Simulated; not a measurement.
# AlH2Cl (SMILES [H][Al]([H])[Cl]): BHLYP/STO-3G

What is the electronic atomisation energy of AlH2Cl at BHLYP/STO-3G? 

The calculation is run with an electronic-structure code.

57 further runs of the same task are left out: 2 that didn't finish, 55 set aside as unsound or not needed.

### Step 1. The structure to begin with

The species is AlH2Cl (4 atoms), meant as a singlet with charge 0. As SMILES, `[H][Al]([H])[Cl]`. Geometry: a GFN2-xTB relaxation, a rough one for these elements and not checked as a minimum.

Bond lengths: Al1–Cl4 2.014 Å, Al1–H2 1.538 Å, Al1–H3 1.538 Å. Angles: H2–Al1–Cl4 121.9°, H3–Al1–Cl4 121.9°, H2–Al1–H3 116.1°.

### Step 2. The energy at BHLYP/STO-3G

molecule.yaml reads:

```yaml
basis:
  gaussian:
    orbitals: STO-3G
crystal:
  periodic: [false, false, false]
  atoms:
    - {symbol: Al, position_ang: [0.049780, 0.082930, -0.002200]}
    - {symbol: H, position_ang: [1.587020, 0.109500, 0.013310]}
    - {symbol: H, position_ang: [-0.651090, 1.451440, -0.019500]}
    - {symbol: Cl, position_ang: [-0.985710, -1.643880, 0.008400]}
total_charge: 0
hamiltonian:
  xc: {name: BHLYP}
accuracy: high
```

Launch:

```console
$ dft run molecule.yaml --threads 1 --pin off --max-ram 2610MiB --events-out events.jsonl --progress --plain --runs-dir runs
```

Log:

```text
Warning: RAYON_NUM_THREADS=1 ignored (pool sized by the plan → 1); use --threads N
Functional definition: BHLYP
  name "BHLYP"
  parameter a = 0.5
  exchange = (1 - a)*b88_x + a*exact_x
  correlation = lyp_c
339 factors; integrals over basis functions are off by at most 7.2e-9 eV
mean field evaluation 1: about -18937.2337 eV, gradient 1.8e1 eV
mean field evaluation 2: about -18938.3894 eV, gradient 6.9e0 eV
mean field evaluation 4: about -18938.5494 eV, gradient 2.7e-1 eV
mean field evaluation 8: about -18938.5324 eV, gradient 8.0e-4 eV
mean field -18938.53235898 eV, -695.9782271942 hartree, gradient 6.2e-9 eV, S^2 0.000000; 0 other end points of the search recorded, 0 dependent functions left out
reference -18938.53237660 eV, -695.9782278419 hartree; 16, 16 occupied and 4, 4 virtual orbitals, 339 factors
Total energy: -18938.53237660 eV, -695.9782278419 hartree
```

Run time: 1.1 s. Hardware: 1 thread of Arm Neoverse V1, shared host; peak memory 0.091 GiB.

### Step 3. The Al atom, same level

molecule.yaml reads:

```yaml
crystal:
  periodic: [false, false, false]
  atoms:
    - {symbol: Al, position_ang: [0.000000, 0.000000, 0.000000]}
basis:
  gaussian:
    orbitals: STO-3G
accuracy: high
magnetization:
  spin_polarized: true
  initial_magnetization: 1
hamiltonian:
  xc: {name: BHLYP}
```

Run the same way, it converges to -239.33024 Eh (log not shown).

### Step 4. The Cl atom at the same level

input.yaml reads:

```yaml
crystal:
  periodic: [false, false, false]
  atoms:
    - symbol: Cl
      position_ang: [0.000000, 0.000000, 0.000000]
basis:
  gaussian: {orbitals: STO-3G}
magnetization: {spin_polarized: true, initial_magnetization: 1}
hamiltonian: {xc: {name: BHLYP}}
accuracy: high
```

Run the same way, it converges to -455.14939 Eh (log not shown).

### Step 5. The H atom, same level

job.yaml reads:

```yaml
crystal:
  periodic: [false, false, false]
  atoms:
    - {symbol: H, position_ang: [0.000000, 0.000000, 0.000000]}
basis:
  gaussian:
    orbitals: STO-3G
magnetization:
  spin_polarized: true
  initial_magnetization: 1
hamiltonian:
  xc: {name: BHLYP}
accuracy: high
```

Run the same way, it converges to -0.46466 Eh (log not shown).

### Step 6. Outcome

At BHLYP/STO-3G:

```
                     quantity          value
       molecule: total energy  -695.97823 Eh
        Al atom: total energy  -239.33024 Eh
                Al atom: ⟨S²⟩          0.750
        Cl atom: total energy  -455.14939 Eh
                Cl atom: ⟨S²⟩          0.750
         H atom: total energy    -0.46466 Eh
                 H atom: ⟨S²⟩          0.750
electronic atomisation energy      15.491 eV
```

Taking the molecule apart into free atoms costs 15.49 eV (1495 kJ/mol), before zero-point energy and without spin-orbit coupling. In a minimal basis such a difference can be off by several eV, whatever the method.
